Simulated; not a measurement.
# In3Se: which structure is lowest

Aim: relax 2 candidate structures of In3Se by the same steps and rank them by energy.

Computed with an electronic-structure code (DFT PBE, scalar-relativistic, plane waves, PAW, unless a step's input says otherwise).

1 further run of the same task is left out (it didn't finish).

**1. The system as given**

It takes space group P4/mmm (No. 123, tetragonal). Conventional cell: a = 4.786 Å, b = 4.786 Å, c = 4.737 Å, α = 90.00°, β = 90.00°, γ = 90.00°. Around In (site symmetry mmm) lie 8 In at 3.37 to 3.38 Å and 4 Se at 3.37 Å. In (site symmetry 4/mmm) has 8 In at 3.37 Å and 4 Se at 3.38 Å as nearest neighbours. Around Se (site symmetry 4/mmm) lie 12 In at 3.37 to 3.38 Å.

Coordinates:

```
In Se
1.0
     4.78593    0.00000    0.00000
     0.00000    4.78593    0.00000
     0.00000    0.00000    4.73673
In Se
3 1
Direct
  0.00000 0.50000 0.50000
  0.50000 0.00000 0.50000
  0.50000 0.50000 0.00000
  0.00000 0.00000 0.00000
```

This is candidate A: Cu3Pd type (P4/mmm, No. 123).

**2. Quick check of gap, pressure and forces (candidate A)**

Input file input.yaml:

```yaml
crystal:
  lattice:
    - [4.7859255855, 0.0, 0.0]
    - [0.0, 4.7859255855, 0.0]
    - [0.0, 0.0, 4.7367329503]
  atoms:
    - { symbol: In, position: [0.0, 0.5, 0.5] }
    - { symbol: In, position: [0.5, 0.0, 0.5] }
    - { symbol: In, position: [0.5, 0.5, 0.0] }
    - { symbol: Se, position: [0.0, 0.0, 0.0] }
basis:
  ecutwfc: 420
kpoints:
  mp_grid: { grid: [4, 4, 4] }
hamiltonian:
  xc: pbe
scf:
  occupations: { method: gaussian, width: 0.1 }
  lower_state_search: "off"
output:
  forces: true
  stress: true
  eigenvalues: true
```

Command:

```console
$ dft run input.yaml --threads 1 --pin off --max-ram 2560MiB --backend cpu --events-out ev --progress --plain --runs-dir out
```

Standard output, shortened:

```text
[...]
SCF converged after 8 iterations
Free energy (F): -22263.072684 eV
[...]
E sigma→0 (E₀):  -22263.067813 eV
Entropy (-TS):   -0.009743 eV (-2.436 meV/atom)
Fermi energy:    9.310563 eV
[...]
--- Forces (eV/Å), atoms counted from 1 ---
  atom   1  In     0.00000000    -0.00000000     0.00000000
  atom   2  In     0.00000000     0.00000000     0.00000000
  atom   3  In     0.00000000     0.00000000     0.00000000
  atom   4  Se    -0.00000000    -0.00000000     0.00000000
[...]
--- Stress (GPa, compression-positive) ---
        0.565120       0.000000       0.000000
        0.000000       0.565120       0.000000
        0.000000       0.000000       0.791773
  P = ⅓ Tr σ = 0.6407 GPa (6.407 kbar)
--- Band table (eV; the first three rows and the last of 18) ---
[...]
```

It took 4.1 s on 1 thread of Intel Xeon Platinum 8375C at 2.90GHz (Ice Lake), shared host; peak memory 0.42 GiB.

From the probe: pressure 0.6 GPa, largest force 0.00 eV/Å, gap on this mesh none (metal). By this gap the next run takes a mesh of 10×10×10.

**3. Relaxing cell and atoms (candidate A)**

input.yaml, as its differences from that of step 2:

```diff
@@ -13,3 +13,3 @@
 kpoints:
-  mp_grid: { grid: [4, 4, 4] }
+  mp_grid: { grid: [10, 10, 10] }
 hamiltonian:
@@ -18,3 +18,2 @@
   occupations: { method: gaussian, width: 0.1 }
-  lower_state_search: "off"
 output:
@@ -23 +22,6 @@
   eigenvalues: true
+relax:
+  adjacent_minimum: "off"
+  f_tol: 0.01
+  max_steps: 80
+  cell: { stress_tol: 0.05 }
```

Command:

```console
$ dft run input.yaml --threads 1 --pin off --max-ram 2560MiB --backend cpu --events-out ev --progress --plain --runs-dir out
```

Standard output, shortened:

```text
Warning: RAYON_NUM_THREADS=1 ignored (pool sized by the plan → 1); use --threads N
[...]
Pseudopotentials: kind: paw
Pseudopotential: In, paw, valence charge 13, recommended cutoff 420 eV (normal), In.paw
Pseudopotential: Se, paw, valence charge 16, recommended cutoff 420 eV (normal), Se.paw
Functional definition: PBE
[...]
Crystal: 4 atoms, lattice volume = 108.495 Å³
Basis set: ecut = 420 eV, 2103 PW (Γ), exchange–correlation on 64×64×64 points (8 copies of the dense FFT grid, shifted against one another)
Bands: 33, of which v1, the nominal top of the filled ones, is band 28 counted from 1 (27 counted from 0)
Symmetry: 16 space group operations
Space group: P4/mmm (ITA 123), of the structure as read, at distance tolerance 4.8e-5 Å
k-points: 126 of 1000
[...]
SCF iter   1: F=—  HF=-22263.118798 eV  |F-HF|=—  |Δ(HF+E_count)|=         —  Δρ=1.45e-3  dr2=6.57e-3  ethr=1.77e-3  ⟨swp⟩=7.0  Hψ=16902  notcnv=0
[...]
  atom   3  In    -0.00000000    -0.00000000     0.00000000
  atom   4  Se     0.00000000     0.00000000     0.00000000
[...]
--- Stress (GPa, compression-positive) ---
        0.008117       0.000000       0.000000
        0.000000       0.008117       0.000000
        0.000000       0.000000      -0.017316
  P = ⅓ Tr σ = -0.0004 GPa (-0.004 kbar)
--- Band table (eV; the first three rows and the last of 126) ---
[...]
--- Relaxed structure (3 steps of the walk, 3 accepted, 1 SCFs on fresh bases) ---
  F+E_penalty+E_count = -22263.11592234 eV   max|allowed force component| = 6.409e-30 eV/Å   (the final SCF, on the basis selected at the relaxed cell)
  cell:  # Å, volume = 109.7778 Å³
    - [4.806213116389515, 2.415717686680391e-35, 0.0]
    - [2.415717686680391e-35, 4.806213116389515, 0.0]
    - [0.0, 0.0, 4.7523497829741395]
  atoms:
    - { symbol: In, position: [8.76353752018429e-36, 0.5, 0.5] }
    - { symbol: In, position: [0.5, -1.4675486738537352e-37, 0.5] }
    - { symbol: In, position: [0.5, 0.5, 0.0] }
    - { symbol: Se, position: [3.890539078467465e-36, 4.795629766860938e-37, 0.0] }
```

It took 85 s on 1 thread of Intel Xeon Platinum 8375C at 2.90GHz (Ice Lake), shared host; peak memory 0.67 GiB.

Relaxation path:

```csv
step,E - E(step 1) (eV/cell),largest force component (eV/Å),pressure (GPa),volume (Å³)
1,0.0000,0.0000,0.41,108.50
2,-0.0014,0.0000,0.04,109.64
3,-0.0014,0.0000,0.00,109.78
4,-0.0016,0.0000,0.00,109.78
```

Step 1 is the start. Step 4 repeats the geometry before it on a plane-wave basis chosen anew for that cell, so its energy need not be comparable with the rows above.

|  | before | after | change |
| --- | --- | --- | --- |
| a (Å) | 4.786 | 4.806 | +0.4 % |
| b (Å) | 4.786 | 4.806 | +0.4 % |
| c (Å) | 4.737 | 4.752 | +0.3 % |
| volume (Å³/atom) | 27.12 | 27.44 | +1.2 % |
| shortest distance (Å) | 3.367 | 3.380 | +0.4 % |
| space group (0.01 Å) | P4/mmm | P4/mmm | same |

The run keeps the 16 symmetry operations of the start, so it could not have lowered the symmetry.

**4. Candidate B: A15 type (Pm-3n, No. 223)**

It takes space group Pm-3n (No. 223, cubic). Conventional cell: a = 6.091 Å, b = 6.091 Å, c = 6.091 Å, α = 90.00°, β = 90.00°, γ = 90.00°. In (site symmetry -4m2) has 2 In at 3.05 Å and 4 Se at 3.40 Å as nearest neighbours. Around Se (site symmetry m-3) lie 12 In at 3.40 Å.

```
CELL_PARAMETERS angstrom
6.09056 0.00000 0.00000
0.00000 6.09056 0.00000
0.00000 0.00000 6.09056
ATOMIC_POSITIONS crystal
In 0.00000 0.50000 0.25000
In 0.00000 0.50000 0.75000
In 0.25000 0.00000 0.50000
In 0.75000 0.00000 0.50000
In 0.50000 0.75000 0.00000
In 0.50000 0.25000 0.00000
Se 0.00000 0.00000 0.00000
Se 0.50000 0.50000 0.50000
```

**5. A first look at the start (candidate B)**

Input file input.yaml:

```yaml
crystal:
  lattice:
    - [6.0905554619, 0.0, 0.0]
    - [0.0, 6.0905554619, 0.0]
    - [0.0, 0.0, 6.0905554619]
  atoms:
    - { symbol: In, position: [0.0, 0.5, 0.25] }
    - { symbol: In, position: [0.0, 0.5, 0.75] }
    - { symbol: In, position: [0.25, 0.0, 0.5] }
    - { symbol: In, position: [0.75, 0.0, 0.5] }
    - { symbol: In, position: [0.5, 0.75, 0.0] }
    - { symbol: In, position: [0.5, 0.25, 0.0] }
    - { symbol: Se, position: [0.0, 0.0, 0.0] }
    - { symbol: Se, position: [0.5, 0.5, 0.5] }
basis:
  ecutwfc: 420
kpoints:
  mp_grid: { grid: [4, 4, 4] }
hamiltonian:
  xc: pbe
scf:
  occupations: { method: gaussian, width: 0.1 }
  lower_state_search: "off"
output:
  forces: true
  stress: true
  eigenvalues: true
```

Command:

```console
$ dft run input.yaml --threads 1 --pin off --max-ram 2560MiB --backend cpu --events-out ev --progress --plain --runs-dir out
```

Standard output, shortened:

```text
[...]
SCF converged after 7 iterations
Free energy (F): -44525.750111 eV
[...]
E sigma→0 (E₀):  -44525.745667 eV
Entropy (-TS):   -0.008887 eV (-1.111 meV/atom)
Fermi energy:    8.722496 eV
[...]
--- Forces (eV/Å), atoms counted from 1 ---
  atom   1  In     0.00000000     0.00000000     0.00000000
  atom   2  In     0.00000000     0.00000000     0.00000000
  atom   3  In    -0.00000000    -0.00000000    -0.00000000
  atom   4  In    -0.00000000     0.00000000    -0.00000000
  atom   5  In     0.00000000     0.00000000     0.00000000
  atom   6  In    -0.00000000     0.00000000     0.00000000
  atom   7  Se     0.00000000     0.00000000     0.00000000
  atom   8  Se     0.00000000    -0.00000000    -0.00000000
[...]
--- Stress (GPa, compression-positive) ---
       -0.323952      -0.000000       0.000000
       -0.000000      -0.323952       0.000000
        0.000000       0.000000      -0.323952
  P = ⅓ Tr σ = -0.3240 GPa (-3.240 kbar)
--- Band table (eV; the first three rows and the last of 10) ---
[...]
```

It took 8.2 s on 1 thread of Intel Xeon Platinum 8375C at 2.90GHz (Ice Lake), shared host; peak memory 0.56 GiB.

Read-out: pressure -0.3 GPa, largest force 0.00 eV/Å, gap on this mesh none (metal). By this gap the next run takes a mesh of 6×6×6.

**6. Full relaxation (candidate B)**

input.yaml, as its differences from that of step 5:

```diff
@@ -17,3 +17,3 @@
 kpoints:
-  mp_grid: { grid: [4, 4, 4] }
+  mp_grid: { grid: [6, 6, 6] }
 hamiltonian:
@@ -22,3 +22,2 @@
   occupations: { method: gaussian, width: 0.1 }
-  lower_state_search: "off"
 output:
@@ -27 +26,6 @@
   eigenvalues: true
+relax:
+  adjacent_minimum: "off"
+  f_tol: 0.01
+  max_steps: 80
+  cell: { stress_tol: 0.05 }
```

Command:

```console
$ dft run input.yaml --threads 1 --pin off --max-ram 2560MiB --backend cpu --events-out ev --progress --plain --runs-dir out
```

Standard output, shortened:

```text
Warning: RAYON_NUM_THREADS=1 ignored (pool sized by the plan → 1); use --threads N
[...]
[... 4 set-up lines as earlier in the session ...]
[...]
Crystal: 8 atoms, lattice volume = 225.928 Å³
Basis set: ecut = 420 eV, 4385 PW (Γ), exchange–correlation on 90×90×90 points (8 copies of the dense FFT grid, shifted against one another)
Bands: 66, of which v1, the nominal top of the filled ones, is band 55 counted from 1 (54 counted from 0)
Symmetry: 48 space group operations
Space group: Pm-3n (ITA 223), of the structure as read, at distance tolerance 6.1e-5 Å
k-points: 20 of 216
[...]
SCF iter   1: F=—  HF=-44525.643973 eV  |F-HF|=—  |Δ(HF+E_count)|=         —  Δρ=1.22e-3  dr2=4.86e-3  ethr=1.77e-3  ⟨swp⟩=6.8  Hψ=4925  notcnv=0
[...]
  cell:  # Å, volume = 223.8071 Å³
    - [6.07143428101955, -8.024708101613483e-35, 6.419766481290786e-35]
    - [-8.024708101613483e-35, 6.07143428101955, 0.0]
    - [6.419766481290786e-35, 0.0, 6.07143428101955]
  atoms:
    - { symbol: In, position: [1.284626738565542e-35, 0.5000000000000001, 0.25000000000000006] }
    - { symbol: In, position: [1.2846267385655422e-35, 0.5000000000000001, 0.7500000000000001] }
    - { symbol: In, position: [0.25000000000000006, -5.35261141068976e-36, 0.5000000000000001] }
    - { symbol: In, position: [0.7500000000000001, -5.35261141068976e-36, 0.5000000000000001] }
    - { symbol: In, position: [0.5000000000000001, 0.7500000000000001, -8.234786785676515e-38] }
    - { symbol: In, position: [0.5000000000000001, 0.25000000000000006, -5.352611410689758e-36] }
    - { symbol: Se, position: [-2.404557741417553e-35, -2.0586966964191387e-36, 1.2352180178514829e-36] }
    - { symbol: Se, position: [0.5000000000000001, 0.5000000000000001, 0.5000000000000001] }
```

Run time: 58 s. Hardware: 1 thread of Intel Xeon Platinum 8375C at 2.90GHz (Ice Lake), shared host; peak memory 0.64 GiB.

The steps of the relaxation:

```csv
step,E - E(step 1) (eV/cell),largest force component (eV/Å),pressure (GPa),volume (Å³)
1,0.0000,0.0000,-0.34,225.93
2,-0.0030,0.0000,-0.05,223.81
3,-0.0026,0.0000,-0.05,223.81
```

Step 1 is the start. Step 3 repeats the geometry before it on a plane-wave basis chosen anew for that cell, so its energy need not be comparable with the rows above.

|  | before | after | change |
| --- | --- | --- | --- |
| a (Å) | 6.091 | 6.071 | -0.3 % |
| b (Å) | 6.091 | 6.071 | -0.3 % |
| c (Å) | 6.091 | 6.071 | -0.3 % |
| volume (Å³/atom) | 28.24 | 27.98 | -0.9 % |
| shortest distance (Å) | 3.045 | 3.036 | -0.3 % |
| space group (0.01 Å) | Pm-3n | Pm-3n | same |

Forces and stress were held to the start's 48 operations: a distortion of lower symmetry was not tested.

**7. Stability test: the unmoved cell on a coarse mesh (candidate B)**

Input file input.yaml:

```yaml
crystal:
  lattice:
    - [6.071434281, 0.0, 0.0]
    - [0.0, 6.071434281, 0.0]
    - [0.0, 0.0, 6.071434281]
  atoms:
    - { symbol: In, position: [0.0, 0.5, 0.25] }
    - { symbol: In, position: [0.0, 0.5, 0.75] }
    - { symbol: In, position: [0.25, 0.0, 0.5] }
    - { symbol: In, position: [0.75, 0.0, 0.5] }
    - { symbol: In, position: [0.5, 0.75, 1.0] }
    - { symbol: In, position: [0.5, 0.25, 1.0] }
    - { symbol: Se, position: [1.0, 0.0, 0.0] }
    - { symbol: Se, position: [0.5, 0.5, 0.5] }
basis:
  ecutwfc: 420
kpoints:
  mp_grid: { grid: [4, 4, 4] }
hamiltonian:
  xc: pbe
scf:
  occupations: { method: gaussian, width: 0.1 }
output:
  forces: true
  stress: true
  eigenvalues: true
```

Command:

```console
$ dft run input.yaml --threads 1 --pin off --max-ram 2560MiB --backend cpu --events-out ev --progress --plain --runs-dir out
```

Standard output, shortened:

```text
[...]
SCF converged after 7 iterations
Free energy (F): -44525.752408 eV
[...]
E sigma→0 (E₀):  -44525.747993 eV
Entropy (-TS):   -0.008830 eV (-1.104 meV/atom)
Fermi energy:    8.835855 eV
[...]
--- Forces (eV/Å), atoms counted from 1 ---
  atom   1  In     0.00000000     0.00000000     0.00000000
  atom   2  In     0.00000000     0.00000000    -0.00000000
  atom   3  In    -0.00000000    -0.00000000     0.00000000
  atom   4  In     0.00000000     0.00000000     0.00000000
  atom   5  In     0.00000000     0.00000000     0.00000000
  atom   6  In    -0.00000000    -0.00000000     0.00000000
  atom   7  Se     0.00000000     0.00000000     0.00000000
  atom   8  Se    -0.00000000     0.00000000     0.00000000
[...]
--- Stress (GPa, compression-positive) ---
       -0.013701       0.000000       0.000000
        0.000000      -0.013701       0.000000
        0.000000       0.000000      -0.013701
  P = ⅓ Tr σ = -0.0137 GPa (-0.137 kbar)
--- Band table (eV; the first three rows and the last of 10) ---
[...]
```

Wall time 10 s (1 thread of Intel Xeon Platinum 8375C at 2.90GHz (Ice Lake), shared host); peak memory 0.56 GiB.

[end of part 1 of 2]
